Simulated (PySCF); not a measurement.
# C2H6Zn (SMILES [CH3][Zn][CH3]) at 6 levels

We compute a comparison of 6 runs (HF/3-21G, HF/def2-SVP, B3LYP/6-31G*, PBE0/def2-SVP, SVWN5/pcseg-1, MP2/def2-TZVP) of C2H6Zn. 

The results are computed with PySCF 2.14.0.

### Step 1. The system as given

The species is C2H6Zn (9 atoms), typed as a singlet with charge 0. As SMILES, `[CH3][Zn][CH3]`. The shape is that of a PBE0-D4/def2-TZVP optimisation.

Bond lengths: C1–Zn2 1.943 Å, Zn2–C3 1.943 Å, C1–H4 1.093 Å, C1–H5 1.093 Å, C1–H6 1.093 Å, C3–H7 1.093 Å, C3–H8 1.093 Å, C3–H9 1.093 Å. Some angles: C1–Zn2–C3 180.0°, Zn2–C1–H4 111.1°, Zn2–C1–H5 111.1°, Zn2–C1–H6 111.1°, Zn2–C3–H7 111.1°, Zn2–C3–H8 111.1°, Zn2–C3–H9 111.1°, H4–C1–H5 107.8°, H4–C1–H6 107.8°, H5–C1–H6 107.8°.

### Step 2. Energy and forces at HF/3-21G (run 1)

File job.py:

```python
from pyscf import gto, scf

system = gto.M(
    atom='''
C     -1.765571     2.457778    -2.054132
Zn     0.019086    -0.009449    -0.003779
C      1.802799    -2.477053     2.046951
H     -3.414546     1.613259    -2.968760
H     -0.543674     3.218582    -3.536433
H     -2.425275     4.043447    -0.905746
H      0.883069    -4.325016     1.957000
H      3.752051    -2.711568     1.403311
H      1.859302    -1.897285     4.029274
''',
    max_memory=1860,
    unit='bohr',
    spin=0,
    charge=0,
    verbose=4,
    basis='3-21g',
)

mf = scf.RHF(system)
mf.conv_tol = 1e-10
mf.kernel()
if not mf.converged:
    mf = mf.newton().run(mf.mo_coeff, mf.mo_occ)

etot = mf.e_tot
print('E(%s) = %.9f' % ('HF', etot))
grad = mf.nuc_grad_method().kernel()
dip = mf.dip_moment()
pop, q = mf.mulliken_pop()
```

Launch:

```bash
$ OMP_NUM_THREADS=1 python job.py
```

Output:

```text
PySCF version 2.14.0

[... 61 lines left out ...]
converged SCF energy = -1847.77603330751
[... 12 lines left out ...]
Dipole moment(X, Y, Z, Debye):  0.00056,  0.00021, -0.00023
[... 28 lines left out ...]
pop of  1 Zn 3dyz         0.99035
pop of  1 Zn 3dz^2        1.02418
pop of  1 Zn 3dxz         1.00823
pop of  1 Zn 3dx2-y2      1.02112
pop of  1 Zn 4dxy         0.95141
pop of  1 Zn 4dyz         0.94719
pop of  1 Zn 4dz^2        0.96288
pop of  1 Zn 4dxz         0.95605
pop of  1 Zn 4dx2-y2      0.96134
pop of  2 C 1s            1.98831
pop of  2 C 2s            0.33490
pop of  2 C 3s            1.20994
pop of  2 C 2px           0.52222
pop of  2 C 2py           0.53161
pop of  2 C 2pz           0.52552
pop of  2 C 3px           0.62761
pop of  2 C 3py           0.67424
pop of  2 C 3pz           0.64404
pop of  3 H 1s            0.45759
pop of  3 H 2s            0.33488
pop of  4 H 1s            0.45758
pop of  4 H 2s            0.33490
pop of  5 H 1s            0.45762
pop of  5 H 2s            0.33483
pop of  6 H 1s            0.45758
pop of  6 H 2s            0.33489
pop of  7 H 1s            0.45759
pop of  7 H 2s            0.33488
pop of  8 H 1s            0.45758
pop of  8 H 2s            0.33489
 ** Mulliken atomic charges  **
charge of    0C =     -1.05842
charge of    1Zn =      0.87163
charge of    2C =     -1.05841
charge of    3H =      0.20753
charge of    4H =      0.20752
charge of    5H =      0.20755
charge of    6H =      0.20752
charge of    7H =      0.20753
charge of    8H =      0.20753
```

Wall time 6.7 s (1 thread of Intel Xeon at 2.50GHz (Skylake/Cascade Lake), shared host); peak memory 0.13 GiB.

### Step 3. Energy and gradient at HF/def2-SVP (run 2)

File run.py:

```python
from pyscf import gto

mol = gto.Mole()
mol.atom = [
    ('C', (-0.934300, 1.300600, -1.087000)),
    ('Zn', (0.010100, -0.005000, -0.002000)),
    ('C', (0.954000, -1.310800, 1.083200)),
    ('H', (-1.806900, 0.853700, -1.571000)),
    ('H', (-0.287700, 1.703200, -1.871400)),
    ('H', (-1.283400, 2.139700, -0.479300)),
    ('H', (0.467300, -2.288700, 1.035600)),
    ('H', (1.985500, -1.434900, 0.742600)),
    ('H', (0.983900, -1.004000, 2.132200)),
]
mol.spin = 0
mol.max_memory = 1860
mol.charge = 0
mol.basis = 'def2-svp'
mol.verbose = 4
mol.build()

calc0 = mol.RHF()
calc0.conv_tol = 1e-10
calc0.kernel()
if not calc0.converged:
    calc0 = calc0.newton().run(calc0.mo_coeff, calc0.mo_occ)

etot = calc0.e_tot
print('E(%s) = %.9f' % ('HF', etot))
grad = calc0.nuc_grad_method().kernel()
calc0.analyze()
```

Launch:

```bash
$ OMP_NUM_THREADS=1 python run.py
```

Output:

```text
PySCF version 2.14.0

[... 79 lines left out ...]
Two-electron Coulomb Energy =          978.576108307653612
[... 10 lines left out ...]
MO #8   energy= -5.63889493966436  occ= 2
[... 8 lines left out ...]
MO #17  energy= -0.787758260115555 occ= 2
[... 8 lines left out ...]
MO #26  energy= 0.207717993742547  occ= 0
[... 8 lines left out ...]
MO #35  energy= 0.56288890954364   occ= 0
[... 8 lines left out ...]
MO #44  energy= 0.952494052101514  occ= 0
[... 8 lines left out ...]
MO #53  energy= 1.47844667888011   occ= 0
[... 8 lines left out ...]
MO #62  energy= 2.04900585348946   occ= 0
[... 8 lines left out ...]
MO #71  energy= 2.5510839690077    occ= 0
[... 8 lines left out ...]
MO #80  energy= 3.30055783675331   occ= 0
[... 8 lines left out ...]
MO #89  energy= 7.10216611510674   occ= 0
[... 62 lines left out ...]
pop of  3 H 2s            0.00573
pop of  3 H 2px           0.00098
pop of  3 H 2py           0.00029
pop of  3 H 2pz           0.00037
pop of  4 H 1s            0.91549
pop of  4 H 2s            0.00573
pop of  4 H 2px           0.00050
pop of  4 H 2py           0.00031
pop of  4 H 2pz           0.00082
pop of  5 H 1s            0.91546
pop of  5 H 2s            0.00573
pop of  5 H 2px           0.00022
pop of  5 H 2py           0.00096
pop of  5 H 2pz           0.00045
pop of  6 H 1s            0.91549
pop of  6 H 2s            0.00573
pop of  6 H 2px           0.00030
pop of  6 H 2py           0.00126
pop of  6 H 2pz           0.00007
pop of  7 H 1s            0.91548
pop of  7 H 2s            0.00573
pop of  7 H 2px           0.00133
pop of  7 H 2py           0.00012
pop of  7 H 2pz           0.00018
pop of  8 H 1s            0.91548
pop of  8 H 2s            0.00573
pop of  8 H 2px           0.00007
pop of  8 H 2py           0.00018
pop of  8 H 2pz           0.00139
 ** Mulliken atomic charges  **
charge of    0C =     -0.80167
charge of    1Zn =      1.14039
charge of    2C =     -0.80167
charge of    3H =      0.07715
charge of    4H =      0.07715
charge of    5H =      0.07717
charge of    6H =      0.07715
charge of    7H =      0.07716
charge of    8H =      0.07716
Dipole moment(X, Y, Z, Debye):  0.00055,  0.00023, -0.00024
```

Run time: 21 s. Hardware: 1 thread of Intel Xeon at 2.50GHz (Skylake/Cascade Lake), shared host; peak memory 0.18 GiB.

Runs 3 to 5 aren't shown in full; the table further down has their settings and results.

### Step 4. Energy and forces at MP2/def2-TZVP (run 6)

File start.xyz:

```xyz
9

C     -0.934300     1.300600    -1.087000
Zn     0.010100    -0.005000    -0.002000
C      0.954000    -1.310800     1.083200
H     -1.806900     0.853700    -1.571000
H     -0.287700     1.703200    -1.871400
H     -1.283400     2.139700    -0.479300
H      0.467300    -2.288700     1.035600
H      1.985500    -1.434900     0.742600
H      0.983900    -1.004000     2.132200
```

File calc.py:

```python
import pyscf.grad
from pyscf import gto, mp

mol = gto.M(
    atom='start.xyz',
    verbose=3,
    charge=0,
    max_memory=1860,
    basis='def2-tzvp',
)

mf = mol.RHF()
mf.conv_tol = 1e-10
mf.kernel()
if not mf.converged:
    mf = mf.newton().run(mf.mo_coeff, mf.mo_occ)

pt = mp.MP2(mf, frozen=7).run()
etot = pt.e_tot
print('Final energy', etot)
grad = pt.Gradients().kernel()
dip = mf.dip_moment()
pop, q = mf.mulliken_pop()
```

Launch:

```bash
$ OMP_NUM_THREADS=1 python calc.py
```

Output:

```text
converged SCF energy = -1857.03844643443
[... 2 lines left out ...]
Final energy -1858.0753405075302
[... 8 lines left out ...]
Dipole moment(X, Y, Z, Debye):  0.00051,  0.00024, -0.00022
[... 117 lines left out ...]
pop of  4 H 1s            0.26187
pop of  4 H 2s            0.48489
pop of  4 H 3s            0.11924
pop of  4 H 2px           0.00795
pop of  4 H 2py           0.00644
pop of  4 H 2pz           0.00953
pop of  5 H 1s            0.26190
pop of  5 H 2s            0.48488
pop of  5 H 3s            0.11920
pop of  5 H 2px           0.00554
pop of  5 H 2py           0.01059
pop of  5 H 2pz           0.00779
pop of  6 H 1s            0.26188
pop of  6 H 2s            0.48488
pop of  6 H 3s            0.11924
pop of  6 H 2px           0.00652
pop of  6 H 2py           0.01254
pop of  6 H 2pz           0.00487
pop of  7 H 1s            0.26188
pop of  7 H 2s            0.48488
pop of  7 H 3s            0.11923
pop of  7 H 2px           0.01279
pop of  7 H 2py           0.00534
pop of  7 H 2pz           0.00579
pop of  8 H 1s            0.26188
pop of  8 H 2s            0.48488
pop of  8 H 3s            0.11923
pop of  8 H 2px           0.00463
pop of  8 H 2py           0.00602
pop of  8 H 2pz           0.01327
 ** Mulliken atomic charges  **
charge of    0C =     -0.68265
charge of    1Zn =      0.70483
charge of    2C =     -0.68266
charge of    3H =      0.11008
charge of    4H =      0.11008
charge of    5H =      0.11009
charge of    6H =      0.11008
charge of    7H =      0.11008
charge of    8H =      0.11008
```

It took 3.4 min on 1 thread of Intel Xeon at 2.50GHz (Skylake/Cascade Lake), shared host; peak memory 2 GiB.

### Step 5. All runs side by side

```tsv
run	level	integration grid	frozen core orbitals	energy (Eh)	dipole moment (D) of the reference	HOMO energy (eV)	LUMO energy (eV)	wall time
1	HF/3-21G	–	–	-1847.776033	0.00	-9.61	2.28	6.7 s
2	HF/def2-SVP	–	–	-1856.709753	0.00	-9.78	2.52	21 s
3	B3LYP/6-31G* (spherical functions)	5	–	-1858.931976	0.00	-6.61	0.11	64 s
4	PBE0/def2-SVP	5	–	-1858.542890	0.00	-7.02	0.49	54 s
5	SVWN5/pcseg-1	5	–	-1855.351652	0.00	-6.12	-0.29	50 s
6	MP2/def2-TZVP	–	7	-1858.075341	0.00	-9.80	2.22	3.4 min
```

### Step 6. Outcome

| quantity | value |
| --- | --- |
| run 6: total energy | -1858.07534 Eh |
| run 6: dipole moment (Hartree–Fock density) | 0.00 D |
| run 6: HOMO energy (Hartree–Fock orbitals) | -9.80 eV |
| run 6: LUMO energy (Hartree–Fock orbitals) | 2.22 eV |
| run 6: HOMO–LUMO gap (Hartree–Fock orbitals) | 12.02 eV |
| run 6: correlation energy (7 core orbitals frozen) | -1036.9 mEh |
| run 6: largest force on an atom | 0.223 eV/Å |

Among the runs that give it from their own density at one geometry, the HOMO–LUMO gap runs from 5.82 eV (SVWN5/pcseg-1) to 12.30 eV (HF/def2-SVP). Basis or surroundings differ between these two runs. Totals of different functionals can't be ranked against each other. All runs together took 6.6 min, the longest 3.4 min.
